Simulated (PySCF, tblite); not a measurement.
**C4H7BCl2S: geometry, infrared bands and NMR shifts**

Wanted: the infrared bands and NMR shifts of C4H7BCl2S (`CS[C@@H]1C[C@@H]1B(Cl)Cl`), by calculation.

Computed with tblite 0.8.0 and PySCF 2.14.0, with density-fitted response routines of our own, on a single molecule in the gas phase. Atoms are numbered from 0 throughout.

## Step 1: The starting structure

15 atoms, charge 0, multiplicity 1; geometry from: force field or distance geometry start.

Bonds of the start (Å): C0–S1 1.80, S1–C2 1.81, C2–C3 1.50, C3–C4 1.54, C4–B5 1.58, B5–Cl6 1.85, B5–Cl7 1.87, C4–C2 1.48, C0–H8 1.11, C0–H9 1.11, C0–H10 1.11, C2–H11 1.13, C3–H12 1.10, C3–H13 1.11, C4–H14 1.10.

## Step 2: Optimising the geometry with GFN2-xTB

Job settings and geometry (Å):

```
{"job": {"kind": "relax", "xc": "GFN2-xTB", "basis": "xTB"}, "charge": 0, "multiplicity": 1}
C     -2.616100    -0.862300    -0.371600
S     -1.141600    -0.312300    -1.251900
C     -0.167300     0.672900    -0.083300
C      0.967400     1.524900    -0.575500
C      1.202300     0.294400     0.326100
B      2.031800    -0.807400    -0.439600
Cl     1.550900    -2.593800    -0.446800
Cl     3.877100    -0.506300    -0.432600
H     -2.687000    -1.967900    -0.426300
H     -2.615000    -0.515300     0.684600
H     -3.530200    -0.427600    -0.838000
H     -0.821800     1.194400     0.668700
H      1.224000     2.470100    -0.074500
H      1.231800     1.381500    -1.643900
H      1.489200     0.462400     1.376800
```

Run with:

```bash
> OMP_NUM_THREADS=1 python probes_run.py task.json out
```

This one command runs all jobs of the session in turn.

Output:

```text
step      E/eV     max force
  0    -699.56923    2.770
  1    -699.89002    2.203
  2    -700.17583    1.216
  3    -700.22960    0.853
  4    -700.27361    0.381
  5    -700.28857    0.356
  6    -700.30497    0.353
  7    -700.31410    0.306
  8    -700.32300    0.245
  9    -700.33025    0.209
 10    -700.33653    0.186
 11    -700.34174    0.196
 12    -700.34630    0.154
 13    -700.34967    0.119
 14    -700.35213    0.134
 15    -700.35444    0.144
 16    -700.35700    0.154
 17    -700.35928    0.105
 18    -700.36076    0.104
 19    -700.36172    0.101
 20    -700.36269    0.088
 21    -700.36391    0.110
 22    -700.36520    0.106
 23    -700.36626    0.085
 24    -700.36702    0.066
 25    -700.36776    0.075
 26    -700.36874    0.098
 27    -700.37006    0.109
 28    -700.37144    0.095
 29    -700.37249    0.069
 30    -700.37319    0.063
 31    -700.37381    0.088
 32    -700.37453    0.094
 33    -700.37530    0.080
 34    -700.37604    0.072
 35    -700.37684    0.097
 36    -700.37797    0.131
 37    -700.37969    0.145
 38    -700.38184    0.151
 39    -700.38384    0.120
 40    -700.38569    0.107
 41    -700.38776    0.164
 42    -700.39064    0.208
 43    -700.39482    0.229
 44    -700.39979    0.244
 45    -700.40521    0.224
 46    -700.41101    0.272
 47    -700.41676    0.249
 48    -700.41856    0.295
 49    -700.42241    0.203
 50    -700.42585    0.121
 51    -700.42766    0.112
 52    -700.43245    0.126
 53    -700.43491    0.138
 54    -700.43845    0.147
 55    -700.44089    0.129
 56    -700.44262    0.104
 57    -700.44345    0.069
 58    -700.44385    0.046
 59    -700.44409    0.046
 60    -700.44430    0.036
 61    -700.44452    0.038
 62    -700.44472    0.033
 63    -700.44487    0.031
 64    -700.44500    0.030
 65    -700.44513    0.027
 66    -700.44527    0.028
 67    -700.44548    0.036
 68    -700.44581    0.054
 69    -700.44623    0.067
 70    -700.44663    0.054
 71    -700.44695    0.052
 72    -700.44728    0.044
 73    -700.44770    0.061
 74    -700.44818    0.073
 75    -700.44855    0.047
 76    -700.44876    0.045
 77    -700.44893    0.040
 78    -700.44919    0.061
 79    -700.44959    0.084
 80    -700.45012    0.083
 81    -700.45074    0.080
 82    -700.45153    0.110
 83    -700.45266    0.132
 84    -700.45446    0.193
 85    -700.45720    0.226
 86    -700.45319    0.480
 87    -700.46266    0.099
 88    -700.46518    0.089
 89    -700.45697    0.635
 90    -700.46849    0.114
 91    -700.47005    0.125
 92    -700.45866    0.694
 93    -700.47365    0.119
 94    -700.47579    0.127
 95    -700.46536    0.693
 96    -700.47976    0.117
 97    -700.48148    0.100
 98    -700.48154    0.380
 99    -700.48437    0.116
100    -700.48518    0.092
101    -700.48783    0.188
102    -700.49006    0.113
103    -700.49436    0.099
104    -700.49426    0.423
105    -700.49907    0.477
106    -700.50327    0.259
107    -700.50542    0.155
108    -700.50744    0.107
109    -700.51064    0.079
110    -700.51124    0.184
111    -700.51256    0.078
112    -700.51328    0.075
113    -700.51563    0.114
114    -700.51642    0.077
115    -700.51774    0.053
116    -700.51870    0.077
117    -700.51922    0.060
118    -700.51967    0.085
119    -700.52033    0.064
120    -700.52135    0.064
121    -700.52226    0.104
122    -700.52360    0.136
123    -700.52620    0.158
124    -700.52988    0.144
125    -700.53405    0.136
126    -700.53107    0.449
127    -700.53962    0.105
128    -700.54174    0.092
129    -700.54610    0.315
130    -700.55072    0.167
131    -700.56311    0.155
132    -700.57240    0.283
133    -700.58548    0.267
134    -700.58914    0.431
135    -700.57904    0.839
136    -700.59881    0.239
137    -700.60705    0.188
138    -700.61156    0.136
139    -700.61993    0.177
140    -700.62351    0.185
141    -700.62555    0.171
142    -700.62889    0.099
143    -700.63063    0.080
144    -700.63226    0.091
145    -700.63297    0.068
146    -700.63391    0.063
147    -700.63482    0.062
148    -700.63554    0.051
149    -700.63622    0.058
150    -700.63689    0.069
151    -700.63760    0.077
152    -700.63829    0.089
153    -700.63922    0.088
154    -700.64012    0.072
155    -700.64063    0.048
156    -700.64094    0.044
157    -700.64123    0.040
158    -700.64151    0.042
159    -700.64177    0.040
160    -700.64189    0.024
161    -700.64194    0.018
162    -700.64198    0.016
163    -700.64201    0.015
164    -700.64205    0.012
165    -700.64207    0.012
166    -700.64209    0.015
167    -700.64211    0.016
168    -700.64213    0.016
169    -700.64215    0.013
170    -700.64217    0.011
171    -700.64218    0.009
```

Step by step: (not every step is listed)

| step | energy from step 0 (eV) | largest force (eV/Å) |
| --- | --- | --- |
| 0 | 0.0000 | 2.7702 |
| 1 | -0.3208 | 2.2027 |
| 2 | -0.6066 | 1.2159 |
| 3 | -0.6604 | 0.8533 |
| 4 | -0.7044 | 0.3813 |
| 5 | -0.7193 | 0.3563 |
| 6 | -0.7357 | 0.3534 |
| 7 | -0.7449 | 0.3059 |
| 8 | -0.7538 | 0.2446 |
| 23 | -0.7970 | 0.0848 |
| 38 | -0.8126 | 0.1506 |
| 53 | -0.8657 | 0.1381 |
| 68 | -0.8766 | 0.0539 |
| 83 | -0.8834 | 0.1318 |
| 98 | -0.9123 | 0.3800 |
| 113 | -0.9464 | 0.1136 |
| 128 | -0.9725 | 0.0923 |
| 143 | -1.0614 | 0.0801 |
| 158 | -1.0723 | 0.0419 |
| 166 | -1.0729 | 0.0154 |
| 167 | -1.0729 | 0.0164 |
| 168 | -1.0729 | 0.0158 |
| 169 | -1.0729 | 0.0128 |
| 170 | -1.0729 | 0.0110 |
| 171 | -1.0730 | 0.0088 |

Close pairs (by a distance rule), those that changed most:

| bond | before (Å) | after (Å) | change (Å) |
| --- | --- | --- | --- |
| B5–Cl7 | 1.870 | 1.717 | -0.152 |
| B5–Cl6 | 1.850 | 1.730 | -0.120 |
| C2–C4 | 1.479 | 1.531 | +0.052 |
| C2–H11 | 1.125 | 1.083 | -0.042 |
| C3–H13 | 1.110 | 1.079 | -0.031 |
| C0–H10 | 1.114 | 1.084 | -0.030 |
| C0–H9 | 1.112 | 1.086 | -0.026 |
| C3–C4 | 1.543 | 1.518 | -0.025 |

The final coordinates are the input of the step that follows.

## Step 3: Vibrational analysis with GFN2-xTB

Job settings and geometry (Å):

```
{"job": {"kind": "ir", "xc": "GFN2-xTB", "basis": "xTB"}, "charge": 0, "multiplicity": 1}
C     -2.070930    -0.906485    -0.550700
S     -1.257588     0.467235    -1.414361
C     -0.233128     1.052376    -0.067316
C      1.116783     1.587198    -0.352160
C      0.999449     0.270533     0.394222
B      1.449455    -1.080207    -0.233497
Cl     1.836021    -2.403907     0.810775
Cl     1.599339    -1.304313    -1.929550
H     -1.319099    -1.631976    -0.249030
H     -2.608258    -0.528267     0.314031
H     -2.763693    -1.354921    -1.254287
H     -0.823119     1.507855     0.718023
H      1.463559     2.452130     0.192121
H      1.461007     1.536198    -1.373890
H      1.145790     0.344541     1.468051
```

Output:

```text
mode    cm-1     km/mol
  1      36.5      0.67
  2      57.7      3.80
  3      96.2      1.47
  4     137.8      1.17
  5     150.0      0.43
  6     173.9      1.51
  7     231.4      4.26
  8     276.2      0.49
  9     319.3      1.72
 10     396.9      0.94
 11     477.6      9.96
 12     548.1      6.16
 13     667.3      1.59
 14     730.7      6.89
 15     753.1     92.57
 16     872.3      5.45
 17     886.9     11.74
 18     895.2     52.37
 19     943.2      2.30
 20     948.6     14.76
 21    1007.6     88.29
 22    1037.6     74.56
 23    1071.7      1.88
 24    1083.6      7.11
 25    1118.7     16.00
 26    1211.0     20.21
 27    1271.4      6.36
 28    1315.5      0.98
 29    1343.4     80.03
 30    1445.4      9.69
 31    1446.5      3.52
 32    1448.1      3.26
 33    3011.6     17.00
 34    3018.9     15.24
 35    3027.1     15.98
 36    3029.0      7.49
 37    3068.1      2.20
 38    3089.9      8.28
 39    3109.2     16.15
```

Which atoms move in the most intense modes:

| cm⁻¹ | km/mol | atoms |
| --- | --- | --- |
| 753 | 92.6 | B5 80 % |
| 895 | 52.4 | C2 28 %, C3 23 %, C4 17 % |
| 1008 | 88.3 | C4 32 %, C2 27 %, C3 14 %, H13 11 % |
| 1038 | 74.6 | B5 21 %, H11 18 %, H13 15 %, H14 13 % |
| 1211 | 20.2 | H11 61 %, H14 22 % |
| 1343 | 80.0 | C4 35 %, C2 19 %, H12 15 % |
| 3012 | 17.0 | H8 92 % |
| 3109 | 16.1 | H13 70 %, H12 20 % |

## Step 4: Nuclear shieldings: PBE0/pcSseg-1

The job, as its differences from that of step 3:

```diff
@@ -1,2 +1,2 @@
-{"job": {"kind": "ir", "xc": "GFN2-xTB", "basis": "xTB"}, "charge": 0, "multiplicity": 1}
+{"job": {"kind": "nmr", "xc": "PBE0", "basis": "pcSseg-1"}, "charge": 0, "multiplicity": 1}
 C     -2.070930    -0.906485    -0.550700
```

Method: GIAO PBE0/pcSseg-1 NMR shielding, non-relativistic, gas phase.

Output:

```text
coarse grid: 14648 points
cycle   1  E = -1499.3168252033  dE =  1.098e+00  |g| = 3.382e-01  |ddm| = 3.630e+00
cycle   2  E = -1499.3193351138  dE = -2.510e-03  |g| = 3.512e-01  |ddm| = 6.967e-01
cycle   3  E = -1499.3496203014  dE = -3.029e-02  |g| = 4.775e-02  |ddm| = 3.404e-01
cycle   4  E = -1499.3501142832  dE = -4.940e-04  |g| = 2.255e-02  |ddm| = 7.543e-02
cycle   5  E = -1499.3502379570  dE = -1.237e-04  |g| = 5.928e-03  |ddm| = 2.719e-02
cycle   6  E = -1499.3502458859  dE = -7.929e-06  |g| = 1.968e-03  |ddm| = 7.598e-03
final grid: 128888 points
cycle   7  E = -1499.3966494236  dE = -4.413e-05  |g| = 1.053e-02  |ddm| = 3.286e-02
cycle   8  E = -1499.3966299637  dE =  1.946e-05  |g| = 1.353e-02  |ddm| = 2.170e-02
cycle   9  E = -1499.3966758367  dE = -4.587e-05  |g| = 1.109e-03  |ddm| = 1.384e-02
cycle  10  E = -1499.3966760670  dE = -2.303e-07  |g| = 3.582e-04  |ddm| = 1.615e-03
cycle  11  E = -1499.3966760999  dE = -3.288e-08  |g| = 6.281e-05  |ddm| = 3.893e-04
cycle  12  E = -1499.3966761009  dE = -9.882e-10  |g| = 1.517e-05  |ddm| = 8.457e-05
converged SCF energy = -1499.3966761009

GIAO shielding tensors (ppm)
atom      isotropic    diamagn.    paramagn.     s11        s22        s33       span
  0 C      163.171     251.522     -88.352    145.949    159.479    184.083     38.134
  1 S      530.035    1056.117    -526.082    412.948    428.931    748.225    335.277
  2 C      149.895     249.616     -99.720    115.711    146.995    186.979     71.268
  3 C      164.873     254.061     -89.188    143.478    164.756    186.385     42.907
  4 C      164.871     254.128     -89.257    119.293    160.901    214.418     95.125
  5 B       39.487     189.311    -149.824     -8.156     39.178     87.440     95.597
  6 Cl     671.093    1147.233    -476.139    379.149    757.430    876.701    497.553
  7 Cl     665.008    1147.572    -482.564    370.038    682.907    942.079    572.042
  8 H       30.087      31.313      -1.226     23.855     31.284     35.124     11.269
  9 H       29.534      30.349      -0.814     24.762     26.659     37.182     12.420
 10 H       29.894      28.928       0.965     24.991     25.932     38.758     13.766
 11 H       28.982      31.401      -2.419     21.074     27.376     38.496     17.422
 12 H       30.255      30.432      -0.177     24.455     25.305     41.003     16.548
 13 H       30.317      31.376      -1.060     24.640     29.864     36.445     11.805
 14 H       30.608      32.270      -1.662     23.304     28.970     39.551     16.248
```

It took 70 s on 1 thread of Arm Neoverse N1, shared host; peak memory 0.78 GiB.

The references, computed at this level on geometries of the same kind, shield at (ppm): 1H TMS 31.72, 13C TMS 186.9, 11B BF3·OEt2 100.1, 33S CS2 504, 35Cl HCl 950. Their shielding less the atom's gives the shift. The references are single molecules in the gas phase. Atoms listed in one row are averaged.

| atoms | environment | σ (ppm) | δ (ppm) | δ scaled to CDCl3 |
| --- | --- | --- | --- | --- |
| C2 | three-membered-ring carbon | 149.9 | 37.0 | 29.8 |
| C0 | methyl carbon bonded to S | 163.2 | 23.8 | 16.9 |
| C4 | three-membered-ring carbon | 164.9 | 22.1 | 19.6 |
| C3 | three-membered-ring carbon | 164.9 | 22.1 | 19.6 |
| H11 | hydrogen on a three-membered-ring carbon | 28.98 | 2.73 | 2.68 |
| H8, H9, H10 | hydrogen on a methyl carbon bonded to S | 29.84 | 1.88 | 1.88 |
| H12 | hydrogen on a three-membered-ring carbon | 30.25 | 1.46 | 1.48 |
| H13 | hydrogen on a three-membered-ring carbon | 30.32 | 1.40 | 1.43 |
| H14 | hydrogen on a three-membered-ring carbon | 30.61 | 1.11 | 1.15 |
| S1 | sulfide sulfur | 530 | -26 | – |
| B5 | boron bonded to C, 2 Cl | 39.5 | 60.6 | – |
| Cl6, Cl7 | chlorine bonded to B | 668 | 282 | – |

The scaled column applies a straight-line fit of computed shieldings to shifts measured in CDCl3, with any fitted terms for Cl, Br or S neighbours (root-mean-square error 0.16 ppm for H, 1.9 ppm for C).

Charges from the same density, by scheme (e):

| atoms | Mulliken | IAO | Hirshfeld | ESP fit |
| --- | --- | --- | --- | --- |
| C0 | -0.38 | -0.50 | -0.12 | -0.42 |
| S1 | 0.01 | 0.11 | 0.00 | -0.14 |
| C2 | -0.33 | -0.21 | -0.04 | -0.15 |
| C3 | -0.11 | -0.26 | -0.08 | -0.26 |
| C4 | -0.39 | -0.30 | -0.13 | 0.02 |
| B5 | 0.47 | 0.12 | 0.16 | 0.08 |
| Cl6, Cl7 | -0.17 | -0.04 | -0.06 | -0.09 |

Mayer bond orders: C0–S1 0.99, S1–C2 1.05, C2–C3 0.96, C3–C4 0.93, C4–B5 1.00, B5–Cl6 1.13, B5–Cl7 1.20, C4–C2 0.86.

Ring of atoms C2, C3, C4: NICS(0) -43.5, NICS(1) -8.2, NICS(1)zz -22.7 ppm (means of both faces).

In rings of three or four atoms NICS is ruled by the nearby σ bonds, so it says little on aromaticity.

The fields below are evaluated on a grid from the run's orbitals.

Frontier orbitals at PBE0/pcSseg-1, with the share of their density that lies nearest to each atom:

| orbital | energy (eV) | lies on |
| --- | --- | --- |
| HOMO | -6.51 | S1 74 % |
| LUMO | -1.27 | B5 53 %; Cl6, Cl7 about 12 % each |

ELF in a plane through or near 5 of the atoms.

Values, 10 rows by 14 columns:
```
0.00 0.00 0.00 0.00 0.00 0.00 0.00 0.00 0.00 0.00 0.00 0.00 0.00 0.00
0.00 0.00 0.00 0.00 0.00 0.00 0.00 0.00 0.00 0.00 0.00 0.00 0.00 0.00
0.00 0.00 0.00 0.00 0.01 0.00 0.01 0.00 0.03 0.01 0.00 0.00 0.00 0.00
0.00 0.00 0.02 0.97 0.98 0.33 0.47 0.25 0.40 0.18 0.01 0.00 0.00 0.00
0.00 0.00 0.02 0.77 0.89 0.23 0.38 0.69 0.42 0.62 0.55 0.33 0.03 0.00
0.00 0.00 0.00 0.06 0.40 0.74 0.61 0.13 0.18 0.84 0.70 0.87 0.10 0.00
0.00 0.00 0.00 0.00 0.07 0.46 0.67 0.23 0.07 0.98 0.29 0.02 0.00 0.00
0.00 0.00 0.00 0.00 0.04 0.36 0.64 0.29 0.03 0.00 0.00 0.00 0.00 0.00
0.00 0.00 0.00 0.00 0.06 0.48 0.73 0.57 0.09 0.00 0.00 0.00 0.00 0.00
0.00 0.00 0.00 0.00 0.00 0.01 0.07 0.02 0.00 0.00 0.00 0.00 0.00 0.00
```
The map spans 11.6 Å across and 11.1 Å up, centred on the molecule. Atoms in the plane (x, y in Å): C0 (2.3, 0.2), C2 (-0.3, 1.0), B5 (-0.8, -1.6), H8 (1.9, -0.8), H12 (-2.5, 1.5).

On the surface of density 0.002 e/bohr³ the electrostatic potential runs from -0.94 V near S1 to 1.05 V near H11.

## Step 5: Outcome

| quantity | value |
| --- | --- |
| strongest single infrared mode (GFN2-xTB) | 753 cm⁻¹, 93 km/mol |
| zero-point energy (GFN2-xTB) | 65.4 kcal/mol |
| 13C shifts against TMS (PBE0/pcSseg-1) | 37.0, 23.8, 22.1, 22.1 ppm |
| 1H shifts against TMS (PBE0/pcSseg-1, means over atoms taken as alike) | 2.73, 1.88, 1.46, 1.40, 1.11 ppm |
| 33S shifts against CS2 (PBE0/pcSseg-1) | -26 ppm |
| 11B shifts against BF3·OEt2 (PBE0/pcSseg-1) | 60.6 ppm |
| 35Cl shifts against HCl (PBE0/pcSseg-1, means over atoms taken as alike) | 282 ppm |
| surface potential, least and greatest | -0.94 V and 1.05 V |

What this shows: Over 171 steps the energy fell by 1.073 eV; of the close pairs, B5–Cl7 changed most, 1.870 to 1.717 Å. No mode is imaginary among the 39: a minimum at this level. The strongest single mode, at 753 cm⁻¹, moves mainly B5. Unscaled tight-binding wavenumbers are off by several per cent, some by more. Its intensities can rank the bands wrongly. At PBE0/pcSseg-1: Shielding is most anisotropic at Cl6, Cl7 (span 535 ppm, paramagnetic term -479 ppm). By nearest atom (PBE0/pcSseg-1), the HOMO sits on S1 74 % and the LUMO on B5 53 %; Cl6, Cl7 about 12 % each.
